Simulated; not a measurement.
# SnTe: levels at named points

Aim: the gap, band edges and levels at named points of SnTe.

Program: an electronic-structure code. Level of theory: DFT PBE+D3(BJ), scalar-relativistic, plane waves, PAW. These are calculated values, not measurements.

That is the level of the relaxation; later steps name their own.

**1. The system as given**

The structure is orthorhombic, space group Pnma (No. 62). The conventional cell has a = 12.205 Å, b = 4.317 Å, c = 4.919 Å, α = 90.00°, β = 90.00°, γ = 90.00°. Sn (site symmetry m) is surrounded by 3 Te at 2.89 to 2.90 Å. Around Te (site symmetry m) lie 3 Sn at 2.89 to 2.90 Å.

Structure file:

```
Sn Te
1.0
    12.20495    0.00000    0.00000
     0.00000    4.31745    0.00000
     0.00000    0.00000    4.91873
Sn Te
4 4
Cartesian
  7.5523 3.2381 1.8522
  10.7552 1.0794 4.3115
  4.6527 1.0794 3.0666
  1.4498 3.2381 0.6072
  1.8131 1.0794 2.5045
  7.9156 1.0794 4.8736
  4.2894 3.2381 0.0452
  10.3919 3.2381 2.4142
```

**2. Quick check of gap, pressure and forces**

Input file input.yaml:

```yaml
crystal:
  lattice:
    - [12.2049499, 0.0, 0.0]
    - [0.0, 4.31744741, 0.0]
    - [0.0, 0.0, 4.91873154]
  atoms:
    - { symbol: Sn, position: [0.61878685, 0.75, 0.3765543] }
    - { symbol: Sn, position: [0.88121315, 0.25, 0.8765543] }
    - { symbol: Sn, position: [0.38121315, 0.25, 0.6234457] }
    - { symbol: Sn, position: [0.11878685, 0.75, 0.1234457] }
    - { symbol: Te, position: [0.14855303, 0.25, 0.5091818] }
    - { symbol: Te, position: [0.64855303, 0.25, 0.9908182] }
    - { symbol: Te, position: [0.35144697, 0.75, 0.0091818] }
    - { symbol: Te, position: [0.85144697, 0.75, 0.4908182] }
basis:
  ecutwfc: 420
kpoints:
  mp_grid: { grid: [2, 4, 4] }
hamiltonian:
  xc: pbe
  dispersion: d3bj
scf:
  occupations: { method: gaussian, width: 0.1 }
output:
  forces: true
  stress: true
  eigenvalues: true
```

The run is started by

```sh
> dft run input.yaml --threads 4 --pin off --max-ram 10240MiB --backend cpu --events-out ev --progress --plain --runs-dir out
```

Output, shortened:

```text
Warning: RAYON_NUM_THREADS=4 ignored (pool sized by the plan → 4); use --threads N
[...]
Pseudopotentials: kind: paw
Pseudopotential: Sn, paw, valence charge 14, recommended cutoff 420 eV (normal), Sn.paw
Pseudopotential: Te, paw, valence charge 16, recommended cutoff 420 eV (normal), Te.paw
Functional definition: PBE
[...]
Crystal: 8 atoms, lattice volume = 259.189 Å³
Basis set: ecut = 420 eV, 5027 PW (Γ), exchange–correlation on 180×60×72 points (8 copies of the dense FFT grid, shifted against one another)
Bands: 72, of which v1, the nominal top of the filled ones, is band 60 counted from 1 (59 counted from 0)
Symmetry: 8 space group operations
Space group: Pnma (ITA 62), of the structure as read, at distance tolerance 6.4e-5 Å
k-points: 18 of 32
[...]
WARN: dispersion: an atom stands within reach of a switch of its C6 between two reference coordination numbers of its element: through that C6 alone, e_disp changes by 0.025 eV or more while the distances to its neighbours run over a stretch of 0.05 Å that contains this geometry (sites [...]
SCF converged after 6 iterations
Free energy (F): -52021.604627 eV
[...]
E sigma→0 (E₀):  -52021.604627 eV
Entropy (-TS):   -0.000000 eV (-0.000 meV/atom)
Fermi energy:    8.848979 eV
[...]
--- Forces (eV/Å), atoms counted from 1 ---
  atom   1  Sn    -0.44480361     0.00000000     0.46399010
  atom   2  Sn     0.44480361     0.00000000     0.46399010
  atom   3  Sn     0.44480361     0.00000000    -0.46399010
  atom   4  Sn    -0.44480361     0.00000000    -0.46399010
  atom   5  Te    -0.39394728     0.00000000     0.42545063
  atom   6  Te    -0.39394728     0.00000000    -0.42545063
  atom   7  Te     0.39394728     0.00000000     0.42545063
  atom   8  Te     0.39394728     0.00000000    -0.42545063
[...]
--- Stress (GPa, compression-positive) ---
        2.697936       0.000000       0.000000
        0.000000       3.005948       0.000000
        0.000000       0.000000       1.813048
  P = ⅓ Tr σ = 2.5056 GPa (25.056 kbar)
--- Band table (eV; the first three rows and the last of 18) ---
[...]
```

Run time: 8.9 s. Hardware: 4 threads of Intel Xeon at 2.70GHz, shared host; peak memory 0.9 GiB.

From the probe: pressure 2.5 GPa, largest force 0.64 eV/Å, gap on this mesh 0.65 eV. By this gap the next run takes a mesh of 4×6×6 and a smearing of 0.02 eV.

**3. Relaxing cell and atoms**

input.yaml: that of step 2 with these lines changed.

```diff
@@ -17,3 +17,3 @@
 kpoints:
-  mp_grid: { grid: [2, 4, 4] }
+  mp_grid: { grid: [4, 6, 6] }
 hamiltonian:
@@ -22,3 +22,3 @@
 scf:
-  occupations: { method: gaussian, width: 0.1 }
+  occupations: { method: gaussian, width: 0.02 }
 output:
@@ -27 +27,10 @@
   eigenvalues: true
+  write_density: true
+  write_potential: true
+  elf: true
+  volumetric_format: npy
+relax:
+  adjacent_minimum: "off"
+  f_tol: 0.005
+  max_steps: 80
+  cell: { stress_tol: 0.05 }
```

The run is started by

```sh
> dft run input.yaml --threads 4 --pin off --max-ram 10240MiB --backend cpu --events-out ev --progress --plain --runs-dir out
```

Output:

```text
Warning: RAYON_NUM_THREADS=4 ignored (pool sized by the plan → 4); use --threads N
Engine: dft, x86_64-unknown-linux-gnu
Pseudopotentials: kind: paw
Pseudopotential: Sn, paw, valence charge 14, recommended cutoff 420 eV (normal), Sn.paw
Pseudopotential: Te, paw, valence charge 16, recommended cutoff 420 eV (normal), Te.paw
Functional definition: PBE
  parameter kappa = 0.804
  parameter beta = 0.06672455060314922
  exchange = pbe_x(kappa = kappa, mu = beta*pi^2/3)
  correlation = pbe_c(beta = beta)
Crystal: 8 atoms, lattice volume = 259.189 Å³
Basis set: ecut = 420 eV, 5027 PW (Γ), exchange–correlation on 180×60×72 points (8 copies of the dense FFT grid, shifted against one another)
Bands: 72, of which v1, the nominal top of the filled ones, is band 60 counted from 1 (59 counted from 0)
Symmetry: 8 space group operations
Space group: Pnma (ITA 62), of the structure as read, at distance tolerance 6.4e-5 Å
k-points: 48 of 144
Non-local potential: Sn, projectors of the file, l = 0: 2, l = 1: 2, l = 2: 2, l = 3: 2
Non-local potential: Te, projectors of the file, l = 0: 2, l = 1: 2, l = 2: 2, l = 3: 2
PAW form: soft (Blöchl's): semilocal exchange-correlation on the pseudo side does not see the compensation charge
PAW one-centre angular grid: Sn, 590 points (default); XC on 64 Gauss nodes
PAW one-centre angular grid: Te, 590 points (default); XC on 64 Gauss nodes
Initial density: superposition of atomic densities (neutral atoms: chi_scale 0, normalization atom), corrected by the library's trained network
Initial wavefunctions: pseudopotential atomic-orbital guess
Functional: x = pbe(κ = 0.804, μ = 0.2195149727645171), c = pbe(β = 0.06672455060314922)
SCF iter   1: F=—  HF=-52021.597888 eV  |F-HF|=—  |Δ(HF+E_count)|=         —  Δρ=1.35e-3  dr2=7.10e-3  ethr=1.77e-3  ⟨swp⟩=7.3  Hψ=13751  notcnv=0  defer=17
preconditioner: auto → Resta (q_TF=auto, 2.400 Å⁻¹)  ε∞=4.4  [insulator: Δε(μ)=0.444 eV  Ē_g=7.953 eV  σ=0.020 eV  W_gap=1.00  n_scr=56 (ndim 8)  ℏωp=14.6 eV  f_vac=0.000  D(μ)=0.00/eV (n_scr^D=0)  ε∞_Penn≈4.4]
SCF iter   2: F=—  HF=-52021.592964 eV  |F-HF|=—  |Δ(HF+E_count)|=   4.92e-3  Δρ=6.91e-4  dr2=1.45e-3  ethr=5.92e-6  ⟨swp⟩=2.7  Hψ=7332  notcnv=0  defer=263
SCF iter   3: F=—  HF=-52021.593261 eV  |F-HF|=—  |Δ(HF+E_count)|=   2.97e-4  Δρ=2.89e-4  dr2=2.13e-4  ethr=1.21e-6  ⟨swp⟩=2.0  Hψ=5111  notcnv=0  defer=263
SCF iter   4: F=—  HF=-52021.593365 eV  |F-HF|=—  |Δ(HF+E_count)|=   1.04e-4  Δρ=1.12e-4  dr2=3.26e-5  ethr=1.77e-7  ⟨swp⟩=2.0  Hψ=3959  notcnv=0  defer=263
SCF iter   5: F=—  HF=-52021.593447 eV  |F-HF|=—  |Δ(HF+E_count)|=   8.24e-5  Δρ=1.80e-5  dr2=9.51e-7  ethr=2.72e-8  ⟨swp⟩=2.0  Hψ=5111  notcnv=0  defer=263
SCF iter   6: F=-52021.593448 eV  HF=-52021.593448 eV  |F-HF|=1.31e-8  |Δ(HF+E_count)|=   1.04e-6  Δρ=5.79e-6  dr2=8.15e-8  ethr=8.33e-11  ⟨swp⟩=14.6  Hψ=29015  notcnv=0
WARN: dispersion: an atom stands within reach of a switch of its C6 between two reference coordination numbers of its element: through that C6 alone, e_disp changes by 0.025 eV or more while the distances to its neighbours run over a stretch of 0.05 Å that contains this geometry (sites counted from 0 in the run's list of atoms or, in a supercell that it derives, in that cell's: here a list of 8) — site 0 (Sn): coordination number 3.613 (about 3.40 to 3.82 with every neighbour 0.05 Å farther or nearer), switch near 3.419 between the references 3.912 (weight 0.82) and 2.926 (weight 0.18), e_disp changing by some 0.03 eV; site 1 (Sn): coordination number 3.613 (about 3.40 to 3.82 with every neighbour 0.05 Å farther or nearer), switch near 3.419 between the references 3.912 (weight 0.82) and 2.926 (weight 0.18), e_disp changing by some 0.03 eV; site 2 (Sn): coordination number 3.613 (about 3.40 to 3.82 with every neighbour 0.05 Å farther or nearer), switch near 3.419 between the references 3.912 (weight 0.82) and 2.926 (weight 0.18), e_disp changing by some 0.03 eV; site 3 (Sn): coordination number 3.613 (about 3.40 to 3.82 with every neighbour 0.05 Å farther or nearer), switch near 3.419 between the references 3.912 (weight 0.82) and 2.926 (weight 0.18), e_disp changing by some 0.03 eV; some 0.11 eV in sum. This is how the published method behaves, and the energy and the forces stay consistent. Where you compare this geometry's total energy with another's, compare their components.e_disp too, and, where the geometries are yours to choose, keep both on one side of the switch, which a site's coordination number tells: a relaxation that ends in reach of it can search the other side under relax.adjacent_minimum: search, except where no move that the cell, the constraints and the symmetry allow carries the atom there
SCF 1 converged in 6 iterations: F = -52021.593448 eV  dr2 = 8.15e-8
relax step   1: F+E_penalty+E_count = -52021.59344841 eV  Δ(F+E_penalty+E_count) = +0.000e0 eV  max|allowed force component| = 4.803e-1 eV/Å  Δτ_max = 0.0000 Å  P = +2.503 GPa  Ω = 259.189 Å³  (6 SCF iters, dr2 threshold 1.00e-7 eV, accepted)
[... from here on, the SCF cycles and remarks between the steps are left out ...]
relax step   2: F+E_penalty+E_count = -52021.70151412 eV  Δ(F+E_penalty+E_count) = -1.081e-1 eV  max|allowed force component| = 3.447e-1 eV/Å  Δτ_max = 0.1935 Å  P = -1.818 GPa  Ω = 261.553 Å³  energy of the carried Pulay correction = -4.303e-4 eV  (6 SCF iters, dr2 threshold 8.00e-7 eV, accepted)
relax step   3: F+E_penalty+E_count = -52021.82503029 eV  Δ(F+E_penalty+E_count) = -1.235e-1 eV  max|allowed force component| = 8.607e-2 eV/Å  Δτ_max = 0.0765 Å  P = -0.613 GPa  Ω = 260.706 Å³  energy of the carried Pulay correction = -2.766e-4 eV  (6 SCF iters, dr2 threshold 8.00e-7 eV, accepted)
relax step   4: F+E_penalty+E_count = -52021.87007296 eV  Δ(F+E_penalty+E_count) = -4.504e-2 eV  max|allowed force component| = 7.237e-2 eV/Å  Δτ_max = 0.0320 Å  P = -0.283 GPa  Ω = 252.757 Å³  energy of the carried Pulay correction = +1.191e-3 eV  (5 SCF iters, dr2 threshold 8.00e-7 eV, accepted)
relax step   5: F+E_penalty+E_count = -52021.83984134 eV  Δ(F+E_penalty+E_count) = +3.023e-2 eV  max|allowed force component| = 7.642e-2 eV/Å  Δτ_max = 0.0767 Å  P = +1.497 GPa  Ω = 237.323 Å³  energy of the carried Pulay correction = +4.174e-3 eV  (6 SCF iters, dr2 threshold 3.27e-7 eV, rejected (line search))
relax step   6: F+E_penalty+E_count = -52021.88623628 eV  Δ(F+E_penalty+E_count) = -1.616e-2 eV  max|allowed force component| = 3.845e-2 eV/Å  Δτ_max = 0.0348 Å  P = -0.033 GPa  Ω = 248.440 Å³  energy of the carried Pulay correction = +2.007e-3 eV  (8 SCF iters, accepted)
relax step   7: F+E_penalty+E_count = -52021.89013644 eV  Δ(F+E_penalty+E_count) = -3.900e-3 eV  max|allowed force component| = 8.406e-3 eV/Å  Δτ_max = 0.0509 Å  P = -0.061 GPa  Ω = 247.178 Å³  energy of the carried Pulay correction = +2.248e-3 eV  (6 SCF iters, dr2 threshold 9.24e-8 eV, accepted)
relax step   8: F+E_penalty+E_count = -52021.89037046 eV  Δ(F+E_penalty+E_count) = -2.340e-4 eV  max|allowed force component| = 1.751e-2 eV/Å  Δτ_max = 0.0227 Å  P = +0.059 GPa  Ω = 245.851 Å³  energy of the carried Pulay correction = +2.503e-3 eV  (6 SCF iters, dr2 threshold 3.22e-8 eV, rejected (line search))
relax step   9: F+E_penalty+E_count = -52021.89067227 eV  Δ(F+E_penalty+E_count) = -5.358e-4 eV  max|allowed force component| = 3.692e-3 eV/Å  Δτ_max = 0.0108 Å  P = +0.005 GPa  Ω = 246.530 Å³  energy of the carried Pulay correction = +2.372e-3 eV  (8 SCF iters, accepted)
relax step  10: F+E_penalty+E_count = -52021.89075604 eV  Δ(F+E_penalty+E_count) = -8.377e-5 eV  max|allowed force component| = 2.715e-3 eV/Å  Δτ_max = 0.0087 Å  P = -0.002 GPa  Ω = 246.418 Å³  energy of the carried Pulay correction = +2.394e-3 eV  (8 SCF iters, accepted)
relax step  11: F+E_penalty+E_count = -52021.88899909 eV  Δ(F+E_penalty+E_count) = +1.757e-3 eV  max|allowed force component| = 2.676e-3 eV/Å  Δτ_max = 0.0000 Å  P = -0.007 GPa  Ω = 246.418 Å³  stress off target by 2.07e-2 GPa  SCF on the basis re-selected at this cell (its energy is not comparable with the rows above)  (5 SCF iters)
basis re-selected at this cell: Δ(F+E_penalty+E_count) = +1.757e-3 eV, ΔP = -0.005 GPa vs the last step (what re-selecting the basis moved, of the pressure what is left beyond the Pulay correction that the steps carried, after the strain that the cell walked since its last selection, with what the two solves' SCF thresholds leave and, on support functions, any second-order correction that the steps lacked; it is no measure of the basis error at this ecutwfc). The dense FFT grid was sized anew with the basis: this SCF ran on 81×30×32 points, the steps before it on 90×30×36, so part of this shift can come from that change (see relax.cell in the input reference). This SCF's stress stands 2.07e-2 GPa from its target on what of the cell is left free (relax.cell.stress_tol is 5.00e-2 GPa) and its largest allowed force component is 2.68e-3 eV/Å (relax.f_tol is 5.00e-3 eV/Å): within both
dispersion: the relaxed geometry stands within reach of a switch of an atom's C6, across which e_disp changes (each atom's share, over what another start of this relaxation can change, counted as every distance, since the cell relaxes too: site 0 (Sn), some 0.03 eV, crossed with farther neighbours; site 1 (Sn), some 0.03 eV, crossed with farther neighbours; site 2 (Sn), some 0.03 eV, crossed with farther neighbours; site 3 (Sn), some 0.03 eV, crossed with farther neighbours; some 0.11 eV in sum): a start on the other side of the switch can end at another minimum, lower or higher, and the walk did not compare the two: the deck asks for no search across the switch (relax.adjacent_minimum is not search) (hamiltonian.dispersion, Limitations)
SCF converged after 5 iterations
Free energy (F): -52021.888999 eV
Harris-Foulkes:  -52021.888999 eV  (|F-HF|=2.91e-11)
Internal energy: -52021.888700 eV  (E = F + TS)
E sigma→0 (E₀):  -52021.888850 eV
Entropy (-TS):   -0.000299 eV (-0.037 meV/atom)
Fermi energy:    9.465922 eV
--- Per-component energies (eV) ---
  E_band       = -1391.272987
  E_kinetic    = 1465.224149
  E_local      = -8461.908340  (includes V_loc(G=0)·N_el)
  E_nonlocal   = -1371.513704
  E_hartree    = 5352.643246
  E_xc         = -2030.260255
  E_vxc        = -803.252835  (∫ρ·V_xc dr)
  E_paw        = -35184.889950  (= ΣΔE_a)
  E_vpaw       = -2925.108300  (= ΣTr[D̂ρ^β])
  E_aug_tail   = -0.000788  (compensation charges beyond the density's cutoff)
  E_ewald      = -11787.922719
  E_disp       = -3.260339  (pairwise vdW)
  E_smearing   = -0.000299  (= −TS)
  E_closure    = 0.000000  (closes the sum)
  Σ components = -52021.888999   (vs F -52021.888999, Δ=0.00e0)
--- Forces (eV/Å), atoms counted from 1 ---
  atom   1  Sn     0.00267628     0.00000000    -0.00087749
  atom   2  Sn    -0.00267628     0.00000000    -0.00087749
  atom   3  Sn    -0.00267628    -0.00000000     0.00087749
  atom   4  Sn     0.00267628    -0.00000000     0.00087749
  atom   5  Te     0.00146371     0.00000000    -0.00092462
  atom   6  Te     0.00146371    -0.00000000     0.00092462
  atom   7  Te    -0.00146371     0.00000000    -0.00092462
  atom   8  Te    -0.00146371    -0.00000000     0.00092462
  max |Σ_I F_I| component: 8.67e-19 eV/Å
--- Stress (GPa, compression-positive) ---
       -0.002651       0.000000       0.000000
        0.000000       0.003790      -0.000000
        0.000000      -0.000000      -0.020717
  P = ⅓ Tr σ = -0.0065 GPa (-0.065 kbar)
--- Band table (eV; the first three rows and the last of 48) ---
  k-point 0: bands = ["-27.1852", "-27.1850", "-27.1846", "-27.1843", "-27.1817", "-27.1814", "-27.1809", "-27.1806", "-27.1685", "-27.1677", "-27.1675", "-27.1667", "-27.1644", "-27.1633", "-27.1629", "-27.1617", "-27.1603", "-27.1597", "-27.1590", "-27.1584", "-12.0881", "-12.0816", "-12.0814", "-12.0812", "-12.0799", "-12.0790", "-12.0766", "-12.0761", "-12.0707", "-12.0687", "-12.0664", "-12.0630", "-12.0570", "-12.0561", "-12.0463", "-12.0416", "-12.0380", "-12.0340", "-12.0285", "-12.0240", "-2.9950", "-2.4973", "-1.9323", "-1.1382", "2.5816", "3.3258", "4.0757", "4.5928", "4.7840", "6.0776", "6.1232", "6.4282", "6.7595", "6.7616", "7.1278", "7.8336", "8.0015", "8.0773", "8.6424", "8.9405", "9.5120", "12.0244", "12.1826", "12.1878", "12.3474", "12.4424", "13.0904", "13.3795", "13.4168", "13.4420", "13.8084", "14.4678"]
[... 3 lines left out ...]
--- Relaxed structure (10 steps of the walk, 8 accepted, 1 SCFs on fresh bases) ---
  F+E_penalty+E_count = -52021.88899909 eV   max|allowed force component| = 2.676e-3 eV/Å   (the final SCF, on the basis selected at the relaxed cell)
  cell:  # Å, volume = 246.4175 Å³
    - [12.080536265082033, 0.0, 0.0]
    - [0.0, 4.431878127252527, 0.0]
    - [0.0, 0.0, 4.6025401450127985]
  atoms:
    - { symbol: Sn, position: [0.6158579595625172, 0.75, 0.422815809537814] }
    - { symbol: Sn, position: [0.8841420404374828, 0.25, 0.9228158095378141] }
    - { symbol: Sn, position: [0.3841420404374826, 0.25, 0.577184190462186] }
    - { symbol: Sn, position: [0.1158579595625172, 0.75, 0.07718419046218607] }
    - { symbol: Te, position: [0.13945096925931852, 0.25, 0.5173393012101801] }
    - { symbol: Te, position: [0.6394509692593184, 0.25, 0.9826606987898202] }
    - { symbol: Te, position: [0.36054903074068145, 0.75, 0.017339301210180062] }
    - { symbol: Te, position: [0.8605490307406813, 0.75, 0.48266069878981993] }
```

It took 4 min on 4 threads of Intel Xeon at 2.70GHz, shared host; peak memory 1.2 GiB.

Relaxation path:

| step | E - E(step 1) (eV/cell) | largest force component (eV/Å) | pressure (GPa) | volume (Å³) |
| --- | --- | --- | --- | --- |
| 1 | 0.0000 | 0.4803 | 2.50 | 259.19 |
| 2 | -0.1081 | 0.3447 | -1.82 | 261.55 |
| 3 | -0.2316 | 0.0861 | -0.61 | 260.71 |
| 4 | -0.2766 | 0.0724 | -0.28 | 252.76 |
| 5 | -0.2464 | 0.0764 | 1.50 | 237.32 |
| 6 | -0.2928 | 0.0385 | -0.03 | 248.44 |
| 7 | -0.2967 | 0.0084 | -0.06 | 247.18 |
| 8 | -0.2969 | 0.0175 | 0.06 | 245.85 |
| 9 | -0.2972 | 0.0037 | 0.01 | 246.53 |
| 10 | -0.2973 | 0.0027 | 0.00 | 246.42 |
| 11 | -0.2956 | 0.0027 | -0.01 | 246.42 |

Step 1 is the start. Step 11 repeats the geometry before it on a plane-wave basis chosen anew for that cell, so its energy need not be comparable with the rows above. Steps 5, 8 were tried and not accepted.

|  | before | after | change |
| --- | --- | --- | --- |
| a (Å) | 12.205 | 12.081 | -1.0 % |
| b (Å) | 4.317 | 4.432 | +2.7 % |
| c (Å) | 4.919 | 4.603 | -6.4 % |
| volume (Å³/atom) | 32.40 | 30.80 | -4.9 % |
| shortest distance (Å) | 2.895 | 2.969 | +2.6 % |
| space group (0.01 Å) | Pnma | Pnma | same |

The run keeps the 8 symmetry operations of the start, so it could not have lowered the symmetry.

Density in a lattice plane of the grid's cell (edges 12.08 and 4.60 Å, at 0.250 of the third edge), which holds Sn and Te.

Values in e/Å³, 6 rows by 12 columns:
```
 0.13  0.12  0.15  0.06  0.15  0.20  0.10  0.66  1.45  0.23  1.69  3.75
 0.09  0.66  1.46  0.24  1.74  3.81  0.14  0.12  0.15  0.06  0.15  0.20
 0.09  2.47 10.99  0.35  2.04  4.54  0.14  0.04  0.04  0.03  0.05  0.05
 0.05  0.46  0.72  0.15  0.19  0.26  0.06  0.09  0.11  0.04  0.05  0.05
 0.06  0.09  0.11  0.04  0.05  0.05  0.06  0.46  0.72  0.15  0.19  0.26
 0.14  0.04  0.04  0.03  0.05  0.05  0.09  2.71 10.86  0.35  1.98  4.45
```
Columns run along the first of these edges and rows up along the second, over one cell in 12 and 6 even steps from the bottom left corner. Atoms in the plane (fractional): Sn at (0.88, 0.92), Sn at (0.38, 0.58), Te at (0.14, 0.52), Te at (0.64, 0.98).

ELF in the same plane.

Ten even steps from '0' (0.00) to '9' (0.69):
```
513552112331397237942005
269889534444269889534444
397237942005513552112331
495006943016610000001100
287457844557311331000000
038887312442038887312442
311331000000297457844557
710000001100495006943016
```
Columns run along the first of these edges and rows up along the second, over one cell in 24 and 8 even steps from the bottom left corner. Atoms in the plane (fractional): Sn at (0.88, 0.92), Sn at (0.38, 0.58), Te at (0.14, 0.52), Te at (0.64, 0.98).

Both are smooth fields of the valence electrons: close to the nuclei they are not physical.

Outside the cores ELF peaks at 0.70 on the Te–Sn line, 1.3 Å from Te; 0.69 beside Te, off the lines to its neighbours, 1.3 Å from Te; 0.52 beside Sn, off the lines to its neighbours, 1.3 Å from Sn.

(Continued in part 2 of 4.)
